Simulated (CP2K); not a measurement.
# IPEA1-xTB run of SiHOF3 (sif3oh)

Aim: the energy change on altering one bond length of SiHOF3 (sif3oh) at IPEA1-xTB, from 2 runs. 

The results are computed with CP2K 2026.2.

4 further runs of the same task are left out: 2 that didn't finish, 2 set aside as unsound or not needed.

## 1. The system as given

The species is SiHOF3 (6 atoms), meant as a singlet with charge 0. SMILES: `O[Si](F)(F)F`. Geometry: relaxed at PBE0-D4/def2-TZVP.

Bond lengths: O1–Si2 1.604 Å, Si2–F3 1.572 Å, Si2–F4 1.572 Å, Si2–F5 1.565 Å, O1–H6 0.958 Å. Angles: O1–Si2–F3 112.4°, O1–Si2–F4 112.4°, O1–Si2–F5 107.6°, F3–Si2–F4 106.8°, F3–Si2–F5 108.8°, F4–Si2–F5 108.8°, Si2–O1–H6 120.4°.

## 2. The energy at IPEA1-xTB

File calc.inp:

```
&global
 project_name calc
 run_type ENERGY
 print_level MEDIUM
&end

&force_eval
 method QS
 &dft
  charge 0
  multiplicity 1
  &qs
   method XTB
   eps_default 1.0E-10
   &xtb
    gfn_type TBLITE
    &tblite
     method IPEA1
    &end
    check_atomic_charges F
   &end
  &end
  ! cluster boundary conditions
  &poisson
   periodic NONE
   poisson_solver ANALYTIC
  &end
  &scf
   scf_guess ATOMIC
   eps_scf 1.0E-06
   max_scf 150
   added_mos 8
   &diagonalization
    algorithm STANDARD
   &end
   &mixing
    method DIRECT_P_MIXING
    alpha 0.4
   &end
   &smear ON
    method FERMI_DIRAC
    electronic_temperature [K] 300
   &end
  &end
  ! extra output
  &print
   &moments
    periodic F
    reference COM
    max_moment 1
   &end
   &mo ON
    energies T
    occupation_numbers T
    ndigits 6
    &each
     qs_scf 0
    &end
    add_last NUMERIC
   &end
   &hirshfeld OFF
   &end
  &end
 &end
 ! atoms, cell and kinds
 &subsys
  &cell
   abc [angstrom] 10.8 10.2 10.9
   periodic NONE
  &end
  &coord
   UNIT bohr
   O     -0.4153618     1.0047674     2.1210286
   Si     0.4117713    -0.1765004    -0.5455639
   F     -1.2077240     0.8773998    -2.8022749
   F      0.1428633    -3.1344887    -0.6060352
   F      3.2474943     0.5312020    -0.9966416
   H     -2.0994857     0.7764885     2.7419926
  &end
  &topology
   &center_coordinates
   &end
  &end
 &end
&end
```

On the command line:

```bash
$ OMP_NUM_THREADS=1 cp2k.psmp -i calc.inp > calc.out 2>&1
```

Output:

```text
CP2K| version string:                                       CP2K version 2026.2
[...]
 GLOBAL| Method name                                                        CP2K
[...]
 GLOBAL| Run type                                                         ENERGY
[...]
                             - Atoms:                                          6
[...]
                             - Spherical basis functions:                     31
[...]
 Number of electrons:                                                         32
[...]
  *** SCF run converged in    17 steps ***
[...]
  Fermi energy:                                                -0.26665138718723
[...]
 TB_DIPOLE| Moment [Debye]         -1.39425488       0.35600712       1.50960406
 TB_DIPOLE| Derivative [a.u.]       0.00000000       0.00000000       0.00000000
[...]
 ENERGY| Total FORCE_EVAL ( QS ) energy [hartree]            -23.716558202572138
[...]
```

Wall time 1.1 s (1 thread of Intel Xeon Platinum 8259CL at 2.50GHz (Skylake/Cascade Lake), shared host); peak memory 0.19 GiB.

## 3. The distorted shape at the same level

File qs.inp:

```
&GLOBAL
   PROJECT_NAME qs
   RUN_TYPE ENERGY
   PRINT_LEVEL MEDIUM
&END GLOBAL

&FORCE_EVAL
   METHOD QUICKSTEP
   &DFT
      # Quickstep
      &QS
         METHOD XTB
         EPS_DEFAULT 1.0E-10
         &XTB
            GFN_TYPE TBLITE
            &TBLITE
               METHOD IPEA1
            &END TBLITE
            CHECK_ATOMIC_CHARGES F
         &END XTB
      &END QS
      &POISSON
         PERIODIC NONE
         POISSON_SOLVER ANALYTIC
      &END POISSON
      &SCF
         SCF_GUESS ATOMIC
         EPS_SCF 1.0E-06
         MAX_SCF 150
         ADDED_MOS 8
         &DIAGONALIZATION
            ALGORITHM STANDARD
         &END DIAGONALIZATION
         &MIXING
            METHOD DIRECT_P_MIXING
            ALPHA 0.4
         &END MIXING
         &SMEAR ON
            METHOD FERMI_DIRAC
            ELECTRONIC_TEMPERATURE [K] 300
         &END SMEAR
      &END SCF
      &PRINT
         &MOMENTS
            PERIODIC F
            REFERENCE COM
            MAX_MOMENT 1
         &END MOMENTS
         &MO ON
            ENERGIES T
            OCCUPATION_NUMBERS T
            NDIGITS 6
            &EACH
               QS_SCF 0
            &END EACH
            ADD_LAST NUMERIC
         &END MO
         &HIRSHFELD OFF
         &END HIRSHFELD
      &END PRINT
   &END DFT
   # structure
   &SUBSYS
      &CELL
         ABC 10.9 10.2 11
         PERIODIC NONE
      &END CELL
      &COORD
         UNIT bohr
         O     -0.2468625     1.0276066     2.0589001
         Si     0.5802706    -0.1536612    -0.6076925
         F     -1.0392246     0.9002391    -2.8644034
         F      0.3113626    -3.1116495    -0.6681637
         F      3.4159937     0.5540412    -1.0587701
         H     -2.0994857     0.7764885     2.7419926
      &END COORD
      &TOPOLOGY
         &CENTER_COORDINATES
         &END CENTER_COORDINATES
      &END TOPOLOGY
   &END SUBSYS
&END FORCE_EVAL
```

On the command line:

```bash
$ OMP_NUM_THREADS=1 cp2k.psmp -i qs.inp > qs.out 2>&1
```

Output:

```text
CP2K| version string:                                       CP2K version 2026.2
[...]
 GLOBAL| Method name                                                        CP2K
[...]
 GLOBAL| Run type                                                         ENERGY
[...]
                             - Atoms:                                          6
[...]
                             - Spherical basis functions:                     31
[...]
 Number of electrons:                                                         32
[...]
  *** SCF run converged in    19 steps ***
[...]
  Fermi energy:                                                -0.26989946038323
[...]
 TB_DIPOLE| Moment [Debye]         -1.51483699       0.36125056       1.59348978
 TB_DIPOLE| Derivative [a.u.]       0.00000000       0.00000000       0.00000000
[...]
 ENERGY| Total FORCE_EVAL ( QS ) energy [hartree]            -23.707441094461032
[...]
```

It took 1.4 s on 1 thread of Intel Xeon Platinum 8259CL at 2.50GHz (Skylake/Cascade Lake), shared host; peak memory 0.19 GiB.

## 4. Summary of results

Level: IPEA1-xTB.

| quantity | value |
| --- | --- |
| first shape: total energy | -23.71656 Eh |
| first shape: dipole moment (from atomic charges alone) | 2.09 D |
| first shape: HOMO energy | -14.26 eV |
| first shape: LUMO energy | -6.38 eV |
| first shape: HOMO–LUMO gap | 7.88 eV |
| distorted shape: total energy | -23.70744 Eh |
| distorted shape: dipole moment (from atomic charges alone) | 2.23 D |
| distorted shape: HOMO energy | -14.21 eV |
| distorted shape: LUMO energy | -6.47 eV |
| distorted shape: HOMO–LUMO gap | 7.74 eV |
| energy change with the O1–H6 bond stretched from 0.958 to 1.053 Å | 0.248 eV |

**Reading.** With the O1–H6 bond stretched from 0.958 to 1.053 Å the energy rises by 0.25 eV (5.7 kcal/mol). The first shape isn't relaxed at this level, so the change isn't measured from a minimum. The dipole (first shape) comes from point charges on the atoms alone, without atomic dipoles, so it is partial. The dipole (distorted shape) comes from point charges on the atoms alone, without atomic dipoles, so it is partial.
